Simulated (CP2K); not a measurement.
# CHFO3Si (SMILES O=C1O[Si]1(O)F): PM6

Aim: the vertical ionisation energy of CHFO3Si at PM6, from 2 runs. Input form: an ASE script.

Program for the calculation: CP2K 2026.2.

5 further runs of the same task are left out: 4 that didn't finish, 1 set aside as unsound or not needed.

### Step 1. The system as given

CHFO3Si has 7 atoms, charge 0, and is taken as a singlet. SMILES: `O=C1O[Si]1(O)F`. The shape comes from a force field and isn't a relaxed structure. This is one conformer, not always the lowest.

Bond lengths: O1–C2 1.262 Å, C2–O3 1.341 Å, C2–Si4 1.735 Å, O3–Si4 1.829 Å, Si4–O5 1.660 Å, Si4–F6 1.633 Å, O5–H7 0.938 Å. Some angles: O1–C2–O3 141.8°, O1–C2–Si4 146.4°, O3–C2–Si4 71.7°, C2–O3–Si4 64.2°, C2–Si4–O3 44.1°, C2–Si4–O5 125.7°, C2–Si4–F6 117.8°, O3–Si4–O5 102.2°, O3–Si4–F6 101.1°, O5–Si4–F6 108.5°.

### Step 2. Energy and gradient at PM6

The input, molecule.xyz:

```xyz
7

O      0.813700    -2.073500     1.365600
C      0.227300    -1.124600     0.776100
O     -0.938500    -0.804900     0.194800
Si     0.367300     0.472700     0.113900
O      0.385200     0.852200    -1.502200
F     -0.341000     1.698800     0.926400
H     -0.452800     0.911200    -1.920300
```

The input, run.py:

```python
import numpy as np
from ase.io import read
from ase.calculators.cp2k import CP2K

atoms = read("molecule.xyz")
atoms.set_cell([13.8, 15.8, 15.3])
atoms.center()
template = """
&FORCE_EVAL
  METHOD QS
  &DFT
    &QS
      METHOD PM6
      EPS_DEFAULT 1.0E-10
      &SE
        &COULOMB
          CUTOFF [angstrom] 50
          RC_RANGE [angstrom] 0
        &END COULOMB
        &EXCHANGE
          CUTOFF [angstrom] 50
          RC_RANGE [angstrom] 0
        &END EXCHANGE
      &END SE
    &END QS
    &POISSON
      PERIODIC NONE
      POISSON_SOLVER ANALYTIC
    &END POISSON
    &SCF
      SCF_GUESS ATOMIC
      EPS_SCF 1.0E-07
      MAX_SCF 80
      ADDED_MOS 8
      &DIAGONALIZATION
        ALGORITHM STANDARD
      &END DIAGONALIZATION
      &MIXING
        METHOD DIRECT_P_MIXING
        ALPHA 0.4
      &END MIXING
    &END SCF
    &PRINT
      &MOMENTS
        PERIODIC F
        REFERENCE COM
        MAX_MOMENT 1
      &END MOMENTS
      &MO ON
        ENERGIES T
        OCCUPATION_NUMBERS T
        NDIGITS 6
        &EACH
          QS_SCF 0
        &END EACH
        ADD_LAST NUMERIC
      &END MO
      &HIRSHFELD OFF
      &END HIRSHFELD
    &END PRINT
  &END DFT
  &SUBSYS
  &END SUBSYS
&END FORCE_EVAL
"""
calc = CP2K(command="cp2k.psmp -s", label="molecule", inp=template, basis_set=None, basis_set_file=None, potential_file=None, pseudo_potential=None, xc=None, cutoff=None, max_scf=None, charge=None, uks=False,
            force_eval_method=None, print_level="LOW", poisson_solver=None, stress_tensor=False)
atoms.calc = calc
print("E / eV:", round(atoms.get_potential_energy(), 6))
forces = atoms.get_forces()
print(np.array2string(forces, precision=5, suppress_small=True))
print("largest force / (eV/A): %.4f" % np.linalg.norm(forces, axis=1).max())
```

Run with:

```bash
$ OMP_NUM_THREADS=1 python run.py
```

The program printed:

```text
E / eV: -1555.472549
[[-3.16998  2.40581 -1.98195]
 [ 5.35023 -5.2968   3.87158]
 [-0.39051  0.74161 -0.37115]
 [-3.10231  3.26382 -1.06552]
 [ 0.44441 -0.21241  1.07314]
 [ 1.12684 -1.08959 -0.55147]
 [-0.25867  0.18756 -0.97464]]
largest force / (eV/A): 8.4658
```

molecule.out:

```text
CP2K| version string:                                       CP2K version 2026.2
 CP2K| Input file name                                              molecule.inp

 GLOBAL| Basis set file name                                           BASIS_SET
 GLOBAL| Potential file name                                           POTENTIAL
 GLOBAL| Coordinate file name                                      __STD_INPUT__
 GLOBAL| Method name                                                        CP2K
 GLOBAL| Project name                                                   molecule
 GLOBAL| Run type                                                   ENERGY_FORCE
 GLOBAL| FFT library                                                       FFTW3
 GLOBAL| Diagonalization library                                       ScaLAPACK
 GLOBAL| Global print level                                                  LOW
 GLOBAL| Total number of message passing processes                             1
 GLOBAL| Number of threads for this process                                    1
 GLOBAL| CPU model name                                                  UNKNOWN

 GENERATE|  Preliminary Number of Bonds generated:                             0
 GENERATE|  Achieved consistency in connectivity generation.

 *** WARNING in qs_kind_types.F:2264 :: Information provided in the input ***
 *** file regarding BASIS for KIND <O> will be ignored!                   ***

 *** WARNING in qs_kind_types.F:2264 :: Information provided in the input ***
 *** file regarding BASIS for KIND <C> will be ignored!                   ***

 *** WARNING in qs_kind_types.F:2264 :: Information provided in the input ***
 *** file regarding BASIS for KIND <Si> will be ignored!                  ***

 *** WARNING in qs_kind_types.F:2264 :: Information provided in the input ***
 *** file regarding BASIS for KIND <F> will be ignored!                   ***

 *** WARNING in qs_kind_types.F:2264 :: Information provided in the input ***
 *** file regarding BASIS for KIND <H> will be ignored!                   ***

                                   2008 - 2015

 SEMIEMPIRICAL|                             Coulomb Integral cutoff/taper values
 SEMIEMPIRICAL| Cutoff [a.u.]                                             94.486
 SEMIEMPIRICAL| Taper  [a.u.]                                             94.486
 SEMIEMPIRICAL| Range  [a.u.]                                              0.000

 SEMIEMPIRICAL|                            Exchange Integral cutoff/taper values
 SEMIEMPIRICAL| Cutoff [a.u.]                                             94.486
 SEMIEMPIRICAL| Taper  [a.u.]                                             94.486
 SEMIEMPIRICAL| Range  [a.u.]                                              0.000

 TOTAL NUMBERS AND MAXIMUM NUMBERS

  Total number of            - Atomic kinds:                                   5
                             - Atoms:                                          7
                             - Shell sets:                                    14
                             - Shells:                                        14
                             - Primitive Cartesian functions:                 84
                             - Cartesian basis functions:                     31
                             - Spherical basis functions:                     30

  Maximum angular momentum of the orbital basis functions:                     2

 SCF PARAMETERS         Density guess:                                    ATOMIC
                        --------------------------------------------------------
                        max_scf:                                              80
                        max_scf_history:                                       0
                        max_diis:                                              4
                        --------------------------------------------------------
                        eps_scf:                                        1.00E-07
                        eps_scf_history:                                0.00E+00
                        eps_diis:                                       1.00E-01
                        eps_eigval:                                     1.00E-05
                        --------------------------------------------------------
                        level_shift [a.u.]:                             0.000000
                        added MOs                                         8    0
                        --------------------------------------------------------
                        Mixing method:                           DIRECT_P_MIXING
                        --------------------------------------------------------
                        No outer SCF

 Extrapolation method: initial_guess

 Number of electrons:                                                         34
 Number of occupied orbitals:                                                 17
 Number of molecular orbitals:                                                25

 Number of orbital functions:                                                 30
 Number of independent orbital functions:                                     30

 SCF WAVEFUNCTION OPTIMIZATION

  Step     Update method      Time    Convergence         Total energy    Change
  ------------------------------------------------------------------------------
     1 P_Mix/Diag. 0.40E+00    0.0     0.77266977       -50.8332071928 -5.08E+01
     2 P_Mix/Diag. 0.40E+00    0.0     0.41331363       -53.0275067348 -2.19E+00
     3 P_Mix/Diag. 0.40E+00    0.0     0.25712930       -54.5254328581 -1.50E+00
     4 P_Mix/Diag. 0.40E+00    0.0     0.16054511       -55.5077183565 -9.82E-01
     5 P_Mix/Diag. 0.40E+00    0.0     0.10046478       -56.1348056583 -6.27E-01
     6 P_Mix/Diag. 0.40E+00    0.0     0.06775043       -56.5282798673 -3.93E-01
     7 DIIS/Diag.  0.75E-02    0.0     0.13137470       -56.7724694170 -2.44E-01
     8 P_Mix/Diag. 0.40E+00    0.0     0.01237001       -57.1621113873 -3.90E-01
     9 DIIS/Diag.  0.68E-03    0.0     0.01528564       -57.1621864764 -7.51E-05
    10 DIIS/Diag.  0.11E-02    0.0     0.00808877       -57.1624572920 -2.71E-04
    11 DIIS/Diag.  0.17E-02    0.0     0.00514026       -57.1623478594  1.09E-04
    12 DIIS/Diag.  0.14E-02    0.0     0.00941773       -57.1624269458 -7.91E-05
    13 DIIS/Diag.  0.20E-02    0.0     0.03013363       -57.1622782374  1.49E-04
    14 DIIS/Diag.  0.75E-04    0.0     0.00043149       -57.1625666467 -2.88E-04
    15 DIIS/Diag.  0.23E-04    0.0     0.00017000       -57.1625668356 -1.89E-07
    16 DIIS/Diag.  0.13E-04    0.0     0.00006159       -57.1625668704 -3.48E-08
    17 DIIS/Diag.  0.26E-05    0.0     0.00001141       -57.1625668755 -5.12E-09
    18 DIIS/Diag.  0.80E-06    0.0     0.00000365       -57.1625668757 -2.54E-10
    19 DIIS/Diag.  0.33E-06    0.0     0.00000085       -57.1625668758 -1.19E-11
    20 DIIS/Diag.  0.17E-06    0.0     0.00000031       -57.1625668758 -2.23E-12
    21 DIIS/Diag.  0.14E-06    0.0     0.00000018       -57.1625668758 -6.11E-13
    22 DIIS/Diag.  0.13E-06    0.0     0.00000020       -57.1625668758 -2.63E-13
    23 DIIS/Diag.  0.11E-06    0.0     0.00000020       -57.1625668758 -1.99E-13
    24 DIIS/Diag.  0.97E-07    0.0     0.00000016       -57.1625668758 -2.98E-13
    25 DIIS/Diag.  0.84E-07    0.0     0.00000013       -57.1625668758 -2.06E-13
    26 DIIS/Diag.  0.74E-07    0.0     0.00000012       -57.1625668758 -4.97E-14
    27 DIIS/Diag.  0.65E-07    0.0     0.00000011       -57.1625668758 -7.82E-14
    28 DIIS/Diag.  0.56E-07    0.0     0.00000009       -57.1625668758 -7.82E-14

  *** SCF run converged in    28 steps ***

  Core-core repulsion energy [eV]:                           2499.41608423141133
  Core Hamiltonian energy [eV]:                             -2629.74021352881891
  Two-electron integral energy [eV]:                        -2850.29684037017660
  Electronic energy [eV]:                                   -4054.88863371390744

  Total energy [eV]:                                        -1555.47254948249611

  Atomic reference energy [eV]:                              1547.35344125599727
  Heat of formation [kcal/mol]:                              -187.23109844382708

 MO| EIGENVALUES AND OCCUPATION NUMBERS
 MO|
 MO|  Index      Eigenvalue [a.u.]        Eigenvalue [eV]             Occupation
 MO|      1              -1.508375             -41.044964               2.000000
 MO|      2              -1.181924             -32.161779               2.000000
 MO|      3              -1.149875             -31.289695               2.000000
 MO|      4              -1.120537             -30.491352               2.000000
 MO|      5              -0.792962             -21.577601               2.000000
 MO|      6              -0.719076             -19.567056               2.000000
 MO|      7              -0.654250             -17.803053               2.000000
 MO|      8              -0.603259             -16.415517               2.000000
 MO|      9              -0.595637             -16.208110               2.000000
 MO|     10              -0.590379             -16.065023               2.000000
 MO|     11              -0.576539             -15.688411               2.000000
 MO|     12              -0.574436             -15.631203               2.000000
 MO|     13              -0.534941             -14.556482               2.000000
 MO|     14              -0.514870             -14.010320               2.000000
 MO|     15              -0.464078             -12.628211               2.000000
 MO|     16              -0.435375             -11.847160               2.000000
 MO|     17              -0.349097              -9.499419               2.000000
 MO|     18              -0.088045              -2.395817               0.000000
 MO|     19              -0.030418              -0.827715               0.000000
 MO|     20              -0.003261              -0.088741               0.000000
 MO|     21               0.003340               0.090881               0.000000
 MO|     22               0.025424               0.691816               0.000000
 MO|     23               0.038389               1.044618               0.000000
 MO|     24               0.043914               1.194972               0.000000
 MO|     25               0.062974               1.713621               0.000000
 MO| Sum:                                                              34.000000
 MO| E(Fermi):           -0.349097 a.u.         -9.499419 eV
 MO| Band gap:            0.261053 a.u.          7.103603 eV

 SE_DIPOLE| Dipole type                                             non-periodic
 SE_DIPOLE| Moment [a.u.]          -0.36235997      -1.36705548       0.90285043
 SE_DIPOLE| Moment [Debye]         -0.92102708      -3.47470812       2.29481669
 SE_DIPOLE| Derivative [a.u.]       0.00000000       0.00000000       0.00000000

 ENERGY| Total FORCE_EVAL ( QS ) energy [hartree]            -57.162566875764526

 -------------------------------------------------------------------------------
 -                                                                             -
 -                                T I M I N G                                  -
 -                                                                             -
 -------------------------------------------------------------------------------
 SUBROUTINE                       CALLS  ASD         SELF TIME        TOTAL TIME
                                MAXIMUM       AVERAGE  MAXIMUM  AVERAGE  MAXIMUM
 CP2K                                 1  1.0    0.036    0.036    0.095    0.095
 qs_forces                            1  2.0    0.000    0.000    0.047    0.047
 qs_energies                          1  3.0    0.000    0.000    0.044    0.044
 scf_env_do_scf                       1  4.0    0.000    0.000    0.042    0.042
 scf_env_do_scf_inner_loop           28  5.0    0.001    0.001    0.042    0.042
 qs_scf_new_mos                      28  6.0    0.000    0.000    0.029    0.029
 calculate_dm_sparse                 28  7.0    0.000    0.000    0.017    0.017
 cp_dbcsr_plus_fm_fm_t               28  8.0    0.000    0.000    0.017    0.017
 dbcsr_multiply_generic              28  9.0    0.001    0.001    0.012    0.012
 rebuild_ks_matrix                   29  6.9    0.000    0.000    0.010    0.010
 build_se_fock_matrix                29  7.9    0.000    0.000    0.010    0.010
 qs_ks_update_qs_env                 28  6.0    0.000    0.000    0.009    0.009
 build_fock_matrix_coulomb           29  8.9    0.002    0.002    0.007    0.007
 read_input                           1  2.0    0.004    0.004    0.007    0.007
 make_m2s                            56 10.0    0.000    0.000    0.006    0.006
 -------------------------------------------------------------------------------

 -------------------------------------------------------------------------------
```

Run time: 0.93 s. Hardware: 1 thread of Arm Neoverse V1, shared host.

(Part 1 of 2 ends here.)
